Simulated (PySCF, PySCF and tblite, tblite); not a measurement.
# C₆H₁₀O₂: conformers and averaged spectra, part 3 of 4

PySCF and tblite. Atoms count from 0.

## 17. Single-point energy, conformer 4: PBE0/def2-TZVP

The job: settings as JSON, then the geometry in Å.

```
{"job": {"xc": "PBE0", "basis": "def2-TZVP", "kind": "sp"}, "charge": 0, "multiplicity": 1}
C      2.858281     0.535472    -0.747263
C      1.531833     0.417854    -0.744000
C      0.788133    -0.362766     0.310438
O      0.095521    -1.455257    -0.228558
C     -1.066032    -1.119485    -0.952311
C     -1.994262    -0.271158    -0.100113
C     -1.203644     0.906704     0.443036
O     -0.037951     0.454498     1.093189
H      3.471525     0.062353     0.027458
H      3.385704     1.105050    -1.517076
H      0.947877     0.903208    -1.532910
H      1.517854    -0.795689     1.010778
H     -0.810716    -0.583753    -1.888885
H     -1.534272    -2.070963    -1.242950
H     -2.862288     0.072199    -0.685409
H     -2.365535    -0.875818     0.742645
H     -0.954852     1.611310    -0.376082
H     -1.775932     1.472562     1.192282
```

The log of the run:

```text
coarse grid: 14888 points
cycle   1  E = -384.6595050706  dE =  1.154e+00  |g| = 7.775e-01  |ddm| = 3.119e+00
cycle   2  E = -384.5650648030  dE =  9.444e-02  |g| = 1.081e+00  |ddm| = 1.491e+00
cycle   3  E = -384.7693034281  dE = -2.042e-01  |g| = 1.119e-01  |ddm| = 9.960e-01
cycle   4  E = -384.7715083513  dE = -2.205e-03  |g| = 3.950e-02  |ddm| = 9.608e-02
cycle   5  E = -384.7718687891  dE = -3.604e-04  |g| = 7.359e-03  |ddm| = 3.195e-02
cycle   6  E = -384.7718791950  dE = -1.041e-05  |g| = 2.162e-03  |ddm| = 6.321e-03
cycle   7  E = -384.7718801459  dE = -9.509e-07  |g| = 8.556e-04  |ddm| = 2.215e-03
final grid: 143384 points
cycle   8  E = -384.7601088574  dE = -9.932e-05  |g| = 1.380e-02  |ddm| = 1.378e-01
cycle   9  E = -384.7600735237  dE =  3.533e-05  |g| = 1.972e-02  |ddm| = 2.074e-02
cycle  10  E = -384.7601441684  dE = -7.064e-05  |g| = 1.570e-03  |ddm| = 1.082e-02
cycle  11  E = -384.7601446762  dE = -5.079e-07  |g| = 3.926e-04  |ddm| = 1.819e-03
cycle  12  E = -384.7601447076  dE = -3.137e-08  |g| = 1.590e-04  |ddm| = 4.823e-04
cycle  13  E = -384.7601447130  dE = -5.423e-09  |g| = 5.849e-05  |ddm| = 1.645e-04
cycle  14  E = -384.7601447138  dE = -8.063e-10  |g| = 9.951e-06  |ddm| = 5.764e-05
converged SCF energy = -384.7601447138
```

It took 27 s on 1 thread of Intel Xeon Platinum 8488C, shared host; peak memory 1.1 GiB.

Key values: HOMO -7.43 eV, LUMO -0.04 eV; dipole 1.91 D.

## 18. Shieldings, conformer 5: PBE0/pcSseg-1

The job: settings as JSON, then the geometry in Å.

```
{"job": {"xc": "PBE0", "basis": "pcSseg-1", "kind": "nmr", "pop": false}, "charge": 0, "multiplicity": 1}
C      2.761542     0.198058    -0.383592
C      1.953084    -0.334289     0.529408
C      0.568382    -0.832501     0.224860
O      0.091891    -0.414591    -1.026477
C     -0.639286     0.791362    -0.943556
C     -1.936788     0.543750    -0.174114
C     -1.625023    -0.491515     0.912167
O     -0.263867    -0.405448     1.266954
H      2.430590     0.302545    -1.420728
H      3.767688     0.538381    -0.127101
H      2.265066    -0.456154     1.572133
H      0.567363    -1.943752     0.174469
H     -0.037360     1.572243    -0.445436
H     -0.825633     1.118178    -1.975787
H     -2.297019     1.488580     0.262561
H     -2.727064     0.164748    -0.840676
H     -2.204525    -0.320497     1.829846
H     -1.857797    -1.512782     0.553412
```

The log of the run:

```text
coarse grid: 14888 points
cycle   1  E = -384.3972704082  dE =  1.160e+00  |g| = 7.435e-01  |ddm| = 3.742e+00
cycle   2  E = -384.3244731729  dE =  7.280e-02  |g| = 9.969e-01  |ddm| = 1.288e+00
cycle   3  E = -384.4991514224  dE = -1.747e-01  |g| = 8.850e-02  |ddm| = 8.094e-01
cycle   4  E = -384.5004590473  dE = -1.308e-03  |g| = 3.392e-02  |ddm| = 8.367e-02
cycle   5  E = -384.5007191524  dE = -2.601e-04  |g| = 9.333e-03  |ddm| = 3.216e-02
cycle   6  E = -384.5007339078  dE = -1.476e-05  |g| = 4.762e-03  |ddm| = 9.632e-03
cycle   7  E = -384.5007394438  dE = -5.536e-06  |g| = 4.864e-04  |ddm| = 3.945e-03
final grid: 143384 points
cycle   8  E = -384.5712706752  dE = -3.233e-05  |g| = 1.396e-02  |ddm| = 3.309e-02
cycle   9  E = -384.5712373486  dE =  3.333e-05  |g| = 1.968e-02  |ddm| = 2.076e-02
cycle  10  E = -384.5713072689  dE = -6.992e-05  |g| = 1.134e-03  |ddm| = 1.251e-02
cycle  11  E = -384.5713075600  dE = -2.911e-07  |g| = 1.501e-04  |ddm| = 1.174e-03
cycle  12  E = -384.5713075641  dE = -4.077e-09  |g| = 5.599e-05  |ddm| = 1.698e-04
cycle  13  E = -384.5713075646  dE = -5.296e-10  |g| = 2.684e-05  |ddm| = 6.191e-05
converged SCF energy = -384.5713075646

GIAO shielding tensors (ppm)
atom      isotropic    diamagn.    paramagn.     s11        s22        s33       span
  0 C       61.262     254.247    -192.984    -57.105     68.541    172.350    229.456
  1 C       40.018     257.188    -217.170    -80.563     58.545    142.071    222.634
  2 C       84.566     242.121    -157.556     69.745     83.552    100.401     30.656
  3 O      290.097     399.563    -109.466    265.482    284.493    320.316     54.834
  4 C      127.862     245.650    -117.788    102.701    114.839    166.046     63.345
  5 C      155.548     250.939     -95.391    137.884    163.527    165.232     27.348
  6 C      123.333     244.042    -120.710     97.796    108.135    164.067     66.272
  7 O      276.554     400.290    -123.737    254.973    266.541    308.147     53.174
  8 H       25.506      31.564      -6.058     21.962     23.975     30.580      8.618
  9 H       25.753      27.515      -1.762     23.091     25.111     29.058      5.966
 10 H       25.322      30.257      -4.936     22.748     25.109     28.109      5.361
 11 H       25.995      29.891      -3.897     22.741     24.199     31.044      8.303
 12 H       27.621      31.712      -4.091     22.926     27.583     32.354      9.428
 13 H       27.804      29.940      -2.136     23.203     26.835     33.375     10.172
 14 H       29.615      30.080      -0.466     25.836     27.150     35.858     10.022
 15 H       29.521      29.754      -0.233     25.708     27.281     35.574      9.866
 16 H       27.507      28.472      -0.965     23.077     26.329     33.116     10.039
 17 H       27.678      29.501      -1.824     22.954     26.905     33.173     10.220
```

Run time: 23 s. Hardware: 1 thread of Intel Xeon Platinum 8488C, shared host; peak memory 1.3 GiB.

Key values: HOMO -7.26 eV, LUMO 0.18 eV; dipole 1.19 D.

## 19. Single-point energy, conformer 5: PBE0/def2-TZVP

Changed since step 18:

```diff
@@ -1,2 +1,2 @@
-{"job": {"xc": "PBE0", "basis": "pcSseg-1", "kind": "nmr", "pop": false}, "charge": 0, "multiplicity": 1}
+{"job": {"xc": "PBE0", "basis": "def2-TZVP", "kind": "sp"}, "charge": 0, "multiplicity": 1}
 C      2.761542     0.198058    -0.383592
```

The log of the run:

```text
coarse grid: 14888 points
cycle   1  E = -384.6609429620  dE =  1.148e+00  |g| = 7.702e-01  |ddm| = 3.102e+00
cycle   2  E = -384.5684776435  dE =  9.247e-02  |g| = 1.069e+00  |ddm| = 1.666e+00
cycle   3  E = -384.7691485422  dE = -2.007e-01  |g| = 9.704e-02  |ddm| = 1.155e+00
cycle   4  E = -384.7706712484  dE = -1.523e-03  |g| = 3.879e-02  |ddm| = 9.029e-02
cycle   5  E = -384.7710120353  dE = -3.408e-04  |g| = 8.197e-03  |ddm| = 3.347e-02
cycle   6  E = -384.7710237277  dE = -1.169e-05  |g| = 3.411e-03  |ddm| = 7.550e-03
cycle   7  E = -384.7710264312  dE = -2.704e-06  |g| = 7.773e-04  |ddm| = 2.725e-03
final grid: 143384 points
cycle   8  E = -384.7585965299  dE = -8.707e-05  |g| = 1.376e-02  |ddm| = 9.277e-02
cycle   9  E = -384.7585636265  dE =  3.290e-05  |g| = 1.938e-02  |ddm| = 1.991e-02
cycle  10  E = -384.7586310959  dE = -6.747e-05  |g| = 1.343e-03  |ddm| = 1.183e-02
cycle  11  E = -384.7586314623  dE = -3.664e-07  |g| = 3.479e-04  |ddm| = 1.822e-03
cycle  12  E = -384.7586314859  dE = -2.355e-08  |g| = 1.425e-04  |ddm| = 4.257e-04
cycle  13  E = -384.7586314899  dE = -3.962e-09  |g| = 4.660e-05  |ddm| = 1.237e-04
cycle  14  E = -384.7586314903  dE = -4.710e-10  |g| = 8.675e-06  |ddm| = 4.066e-05
converged SCF energy = -384.7586314903
```

Wall time 27 s (1 thread of Intel Xeon Platinum 8488C, shared host); peak memory 1.1 GiB.

In short: HOMO -7.24 eV, LUMO 0.10 eV; dipole 1.10 D.

## 20. Couplings, conformer 1: B3LYP/pcSseg-1+pcJ-1

The job: settings as JSON, then the geometry in Å.

```
{"job": {"xc": "B3LYP", "basis": {"default": "pcSseg-1", "H": "pcJ-1"}, "nuclei": ["H", "F", "P", "Si", "B"], "kind": "j"}, "charge": 0, "multiplicity": 1}
C      2.956235     0.396400     0.388109
C      2.101268     0.053728    -0.571160
C      0.666610    -0.291924    -0.333270
O     -0.112185     0.387243    -1.276561
C     -1.476460     0.064371    -1.154104
C     -1.965904     0.359001     0.255318
C     -1.035553    -0.325683     1.244157
O      0.302101     0.018205     0.973875
H      2.628418     0.456847     1.428567
H      3.999053     0.629687     0.160319
H      2.406768    -0.006447    -1.620345
H      0.514580    -1.390453    -0.489496
H     -2.016215     0.654180    -1.908676
H     -1.632224    -1.010238    -1.390364
H     -1.938381     1.446743     0.427386
H     -3.003869     0.015830     0.391068
H     -1.241455    -0.023536     2.280922
H     -1.161547    -1.427637     1.182597
```

The log of the run:

```text
coarse grid: 14888 points
cycle   1  E = -384.8233129224  dE =  1.128e+00  |g| = 8.470e-01  |ddm| = 3.370e+00
cycle   2  E = -384.6668381179  dE =  1.565e-01  |g| = 1.262e+00  |ddm| = 1.805e+00
cycle   3  E = -384.9538252278  dE = -2.870e-01  |g| = 1.173e-01  |ddm| = 1.237e+00
cycle   4  E = -384.9562173484  dE = -2.392e-03  |g| = 4.277e-02  |ddm| = 1.135e-01
cycle   5  E = -384.9566414850  dE = -4.241e-04  |g| = 9.043e-03  |ddm| = 3.809e-02
cycle   6  E = -384.9566553012  dE = -1.382e-05  |g| = 3.933e-03  |ddm| = 8.822e-03
cycle   7  E = -384.9566588799  dE = -3.579e-06  |g| = 8.758e-04  |ddm| = 3.479e-03
final grid: 143384 points
cycle   8  E = -385.0438440754  dE = -6.256e-05  |g| = 8.290e-03  |ddm| = 3.435e-02
cycle   9  E = -385.0438296243  dE =  1.445e-05  |g| = 1.211e-02  |ddm| = 1.275e-02
cycle  10  E = -385.0438577067  dE = -2.808e-05  |g| = 1.224e-03  |ddm| = 8.252e-03
cycle  11  E = -385.0438580308  dE = -3.241e-07  |g| = 3.181e-04  |ddm| = 1.412e-03
cycle  12  E = -385.0438580486  dE = -1.776e-08  |g| = 1.692e-04  |ddm| = 3.615e-04
cycle  13  E = -385.0438580550  dE = -6.423e-09  |g| = 3.528e-05  |ddm| = 1.474e-04
cycle  14  E = -385.0438580552  dE = -2.641e-10  |g| = 5.770e-06  |ddm| = 3.275e-05
converged SCF energy = -385.0438580552

Indirect spin-spin couplings (Hz)
  i      j    bonds     total        FC       PSO       DSO        SD
  8 H    9 H    2      2.459     2.603     3.208    -3.352         -
  8 H   10 H    3     18.374    19.260     2.179    -3.065         -
  8 H   11 H    4     -2.774    -2.587     0.663    -0.850         -
  8 H   12 H    6     -0.150     0.041     0.876    -1.067         -
  8 H   13 H    6     -0.213    -0.032     0.800    -0.981         -
  8 H   15 H    7     -0.161    -0.012     0.750    -0.899         -
  9 H   10 H    3     12.054    12.485     0.154    -0.586         -
  9 H   11 H    4     -2.903    -2.652     1.174    -1.424         -
  9 H   13 H    6     -0.214    -0.035     0.814    -0.993         -
  9 H   14 H    7     -0.158    -0.015     0.573    -0.716         -
  9 H   15 H    7     -0.195    -0.023     0.840    -1.012         -
  9 H   17 H    6     -0.200    -0.007     0.849    -1.041         -
 10 H   11 H    3      2.145     2.141     0.356    -0.352         -
 10 H   12 H    5     -0.185    -0.055     0.704    -0.834         -
 10 H   14 H    6     -0.159     0.009     0.797    -0.965         -
 10 H   15 H    6     -0.212    -0.019     1.040    -1.233         -
 10 H   16 H    5      0.184     0.430     1.278    -1.524         -
 10 H   17 H    5     -0.242    -0.058     0.947    -1.131         -
 11 H   12 H    4     -0.819    -0.536     1.407    -1.690         -
 11 H   13 H    4      0.353     0.020    -1.866     2.199         -
 11 H   14 H    5     -0.396    -0.094     1.406    -1.707         -
 11 H   15 H    5     -0.150     0.027     0.786    -0.963         -
 11 H   16 H    4     -0.769    -0.480     1.404    -1.692         -
 11 H   17 H    4      0.245    -0.078    -1.855     2.178         -
 12 H   13 H    2    -12.737   -12.639     1.685    -1.783         -
 12 H   14 H    3      5.421     5.442    -0.014    -0.007         -
 12 H   15 H    3      1.556     1.659     0.430    -0.534         -
 12 H   16 H    4      1.910     2.158     1.547    -1.795         -
 12 H   17 H    4     -0.754    -0.496     1.342    -1.600         -
 13 H   14 H    3     13.087    13.487     2.203    -2.603         -
 13 H   15 H    3      2.702     2.685     0.002     0.015         -
 13 H   16 H    4     -0.759    -0.500     1.341    -1.600         -
 13 H   17 H    4     -0.174    -0.360    -1.222     1.408         -
 14 H   15 H    2    -14.238   -14.241     1.984    -1.981         -
 14 H   16 H    3      5.498     5.515    -0.026     0.008         -
 14 H   17 H    3     13.142    13.541     2.201    -2.599         -
 15 H   16 H    3      1.494     1.597     0.432    -0.535         -
 15 H   17 H    3      2.762     2.742    -0.001     0.021         -
 16 H   17 H    2    -12.757   -12.663     1.678    -1.771         -
```

Wall time 41 s (1 thread of Intel Xeon Platinum 8488C, shared host); peak memory 1 GiB.

In short: HOMO -7.29 eV, LUMO 0.03 eV; dipole 2.04 D.

## 21. Couplings, conformer 2: B3LYP/pcSseg-1+pcJ-1

The job: settings as JSON, then the geometry in Å.

```
{"job": {"xc": "B3LYP", "basis": {"default": "pcSseg-1", "H": "pcJ-1"}, "nuclei": ["H", "F", "P", "Si", "B"], "kind": "j"}, "charge": 0, "multiplicity": 1}
C      3.156899    -0.107112     0.260692
C      2.059165     0.458906    -0.232937
C      0.674903    -0.023571     0.051439
O      0.074586    -0.379430    -1.160079
C     -1.243990    -0.840385    -0.983391
C     -2.081032     0.210299    -0.271413
C     -1.350101     0.630518     0.993707
O     -0.025899     1.002112     0.692814
H      3.101821    -0.981360     0.917567
H      4.153046     0.278784     0.029250
H      2.109646     1.333435    -0.889901
H      0.698012    -0.917316     0.719493
H     -1.638595    -1.075006    -1.982502
H     -1.238912    -1.782197    -0.394392
H     -2.198146     1.086172    -0.928731
H     -3.084412    -0.179220    -0.035958
H     -1.825181     1.496580     1.476700
H     -1.350568    -0.204895     1.725987
```

The log of the run:

```text
coarse grid: 14888 points
cycle   1  E = -384.8241559748  dE =  1.114e+00  |g| = 8.439e-01  |ddm| = 3.372e+00
cycle   2  E = -384.6753310793  dE =  1.488e-01  |g| = 1.246e+00  |ddm| = 1.721e+00
cycle   3  E = -384.9529750627  dE = -2.776e-01  |g| = 1.241e-01  |ddm| = 1.171e+00
cycle   4  E = -384.9555983589  dE = -2.623e-03  |g| = 5.030e-02  |ddm| = 1.224e-01
cycle   5  E = -384.9561354352  dE = -5.371e-04  |g| = 1.894e-02  |ddm| = 4.725e-02
cycle   6  E = -384.9562150768  dE = -7.964e-05  |g| = 6.523e-03  |ddm| = 1.794e-02
cycle   7  E = -384.9562254720  dE = -1.040e-05  |g| = 6.440e-04  |ddm| = 5.100e-03
cycle   8  E = -384.9562255561  dE = -8.410e-08  |g| = 2.250e-04  |ddm| = 7.049e-04
final grid: 143384 points
cycle   9  E = -385.0433654932  dE = -5.468e-05  |g| = 7.824e-03  |ddm| = 3.086e-02
cycle  10  E = -385.0433545634  dE =  1.093e-05  |g| = 1.106e-02  |ddm| = 1.176e-02
cycle  11  E = -385.0433778363  dE = -2.327e-05  |g| = 1.087e-03  |ddm| = 7.091e-03
cycle  12  E = -385.0433780780  dE = -2.417e-07  |g| = 2.220e-04  |ddm| = 1.230e-03
cycle  13  E = -385.0433780869  dE = -8.968e-09  |g| = 1.032e-04  |ddm| = 2.785e-04
cycle  14  E = -385.0433780892  dE = -2.237e-09  |g| = 4.048e-05  |ddm| = 9.839e-05
cycle  15  E = -385.0433780896  dE = -4.052e-10  |g| = 5.726e-06  |ddm| = 3.360e-05
converged SCF energy = -385.0433780896

Indirect spin-spin couplings (Hz)
  i      j    bonds     total        FC       PSO       DSO        SD
  8 H    9 H    2      1.642     1.796     3.230    -3.385         -
  8 H   10 H    3     18.321    19.203     2.203    -3.085         -
  8 H   11 H    4     -0.189    -0.481    -1.763     2.056         -
  8 H   14 H    7     -0.164    -0.001     0.739    -0.902         -
  9 H   10 H    3     11.606    12.019     0.158    -0.571         -
  9 H   11 H    4     -0.485    -0.209     1.133    -1.409         -
  9 H   13 H    6     -0.162     0.000     0.698    -0.860         -
  9 H   17 H    6     -0.161     0.001     0.698    -0.860         -
 10 H   11 H    3      8.023     8.420     2.201    -2.598         -
 10 H   15 H    6     -0.207    -0.020     0.990    -1.177         -
 11 H   12 H    4     -0.812    -0.532     1.391    -1.671         -
 11 H   13 H    4      0.217    -0.102    -1.807     2.126         -
 11 H   14 H    5     -0.358    -0.059     1.399    -1.697         -
 11 H   16 H    4     -0.808    -0.528     1.388    -1.668         -
 11 H   17 H    4      0.214    -0.108    -1.819     2.141         -
 12 H   13 H    2    -12.854   -12.757     1.678    -1.776         -
 12 H   14 H    3      5.435     5.455    -0.009    -0.011         -
 12 H   15 H    3      1.534     1.639     0.437    -0.541         -
 12 H   16 H    4      1.981     2.229     1.553    -1.801         -
 12 H   17 H    4     -0.752    -0.493     1.344    -1.603         -
 13 H   14 H    3     13.124    13.525     2.205    -2.606         -
 13 H   15 H    3      2.735     2.717     0.002     0.016         -
 13 H   16 H    4     -0.754    -0.495     1.343    -1.601         -
 13 H   17 H    4     -0.169    -0.358    -1.226     1.415         -
 14 H   15 H    2    -14.177   -14.181     1.989    -1.986         -
 14 H   16 H    3      5.424     5.445    -0.009    -0.012         -
 14 H   17 H    3     13.118    13.519     2.206    -2.606         -
 15 H   16 H    3      1.542     1.647     0.436    -0.540         -
 15 H   17 H    3      2.715     2.698     0.005     0.012         -
 16 H   17 H    2    -12.850   -12.752     1.677    -1.774         -
```

It took 41 s on 1 thread of Intel Xeon Platinum 8488C, shared host; peak memory 1 GiB.

Key values: HOMO -7.30 eV, LUMO -0.10 eV; dipole 1.89 D.

## 22. Couplings, conformer 3: B3LYP/pcSseg-1+pcJ-1

The job: settings as JSON, then the geometry in Å.

```
{"job": {"xc": "B3LYP", "basis": {"default": "pcSseg-1", "H": "pcJ-1"}, "nuclei": ["H", "F", "P", "Si", "B"], "kind": "j"}, "charge": 0, "multiplicity": 1}
C     -2.043760    -0.062376    -1.465711
C     -1.766308    -0.053342    -0.163091
C     -0.757596     0.867788     0.490191
O      0.207483     1.345778    -0.400068
C      1.175874     0.388281    -0.777933
C      1.813782    -0.240645     0.448441
C      0.703595    -0.755377     1.347231
O     -0.199539     0.287577     1.635073
H     -1.498740     0.588828    -2.156096
H     -2.823837    -0.707012    -1.879829
H     -2.324768    -0.688434     0.534647
H     -1.285785     1.764030     0.856197
H      0.719490    -0.400331    -1.406443
H      1.911858     0.924294    -1.394495
H      2.496583    -1.054407     0.156121
H      2.397090     0.518613     0.994204
H      0.179739    -1.601854     0.856644
H      1.086078    -1.115096     2.313260
```

The log of the run:

```text
coarse grid: 14888 points
cycle   1  E = -384.8232736540  dE =  1.098e+00  |g| = 8.408e-01  |ddm| = 3.378e+00
cycle   2  E = -384.6878530611  dE =  1.354e-01  |g| = 1.218e+00  |ddm| = 1.785e+00
cycle   3  E = -384.9505912928  dE = -2.627e-01  |g| = 1.244e-01  |ddm| = 1.207e+00
cycle   4  E = -384.9533367501  dE = -2.745e-03  |g| = 4.554e-02  |ddm| = 1.216e-01
cycle   5  E = -384.9537953564  dE = -4.586e-04  |g| = 1.396e-02  |ddm| = 4.372e-02
cycle   6  E = -384.9538283225  dE = -3.297e-05  |g| = 7.030e-03  |ddm| = 1.515e-02
cycle   7  E = -384.9538406877  dE = -1.237e-05  |g| = 6.501e-04  |ddm| = 5.766e-03
cycle   8  E = -384.9538407777  dE = -9.003e-08  |g| = 2.235e-04  |ddm| = 8.128e-04
final grid: 143384 points
cycle   9  E = -385.0402369883  dE = -5.441e-05  |g| = 7.745e-03  |ddm| = 2.835e-02
cycle  10  E = -385.0402257171  dE =  1.127e-05  |g| = 1.097e-02  |ddm| = 1.260e-02
cycle  11  E = -385.0402494605  dE = -2.374e-05  |g| = 1.087e-03  |ddm| = 7.813e-03
cycle  12  E = -385.0402496927  dE = -2.322e-07  |g| = 2.345e-04  |ddm| = 1.217e-03
cycle  13  E = -385.0402497028  dE = -1.009e-08  |g| = 8.735e-05  |ddm| = 2.449e-04
cycle  14  E = -385.0402497043  dE = -1.499e-09  |g| = 4.123e-05  |ddm| = 1.001e-04
cycle  15  E = -385.0402497047  dE = -4.147e-10  |g| = 6.430e-06  |ddm| = 3.656e-05
converged SCF energy = -385.0402497047

Indirect spin-spin couplings (Hz)
  i      j    bonds     total        FC       PSO       DSO        SD
  8 H    9 H    2      2.462     2.590     3.122    -3.250         -
  8 H   10 H    3     18.882    19.766     2.099    -2.982         -
  8 H   11 H    4     -3.364    -3.235     0.317    -0.445         -
  8 H   12 H    6      0.282    -0.036    -1.757     2.075         -
  8 H   17 H    6     -0.210     0.010     1.039    -1.258         -
  9 H   10 H    3     12.120    12.553     0.055    -0.488         -
  9 H   11 H    4     -3.639    -3.390     1.157    -1.405         -
  9 H   13 H    6     -0.215    -0.031     0.861    -1.045         -
  9 H   14 H    7     -0.153    -0.021     0.599    -0.731         -
  9 H   15 H    7     -0.211    -0.011     0.970    -1.170         -
  9 H   17 H    6     -0.153     0.022     0.837    -1.012         -
 10 H   11 H    3      1.859     1.916     0.713    -0.770         -
 10 H   12 H    5      0.325     0.416     0.389    -0.480         -
 10 H   14 H    6     -0.162    -0.009     0.784    -0.937         -
 10 H   16 H    5      0.222    -0.042    -1.331     1.596         -
 11 H   12 H    4     -1.225    -0.880     1.649    -1.995         -
 11 H   13 H    4     -0.696    -0.419     1.652    -1.929         -
 11 H   14 H    5      0.893     1.220     1.630    -1.958         -
 11 H   16 H    4     -1.359    -1.029     1.644    -1.974         -
 11 H   17 H    4     -0.379    -0.106     1.695    -1.968         -
 12 H   13 H    2    -12.599   -12.537     1.601    -1.662         -
 12 H   14 H    3      3.034     2.993    -0.115     0.156         -
 12 H   15 H    3     13.788    14.175     2.147    -2.534         -
 12 H   17 H    4     -0.729    -0.481     1.275    -1.524         -
 13 H   14 H    3      1.552     1.651     0.408    -0.507         -
 13 H   15 H    3      5.687     5.703    -0.031     0.015         -
 13 H   16 H    4     -0.726    -0.471     1.309    -1.564         -
 13 H   17 H    4      1.904     2.155     1.544    -1.796         -
 14 H   15 H    2    -13.998   -14.004     1.966    -1.961         -
 14 H   16 H    3      2.506     2.487    -0.029     0.048         -
 14 H   17 H    3      1.789     1.887     0.391    -0.488         -
 15 H   16 H    3     13.485    13.880     2.170    -2.565         -
 15 H   17 H    3      5.229     5.253     0.012    -0.036         -
 16 H   17 H    2    -12.709   -12.635     1.613    -1.687         -
```

Run time: 43 s. Hardware: 1 thread of Intel Xeon Platinum 8488C, shared host; peak memory 1 GiB.

This run: HOMO -7.27 eV, LUMO -0.29 eV; dipole 1.96 D.

(Continued in part 4 of 4.)
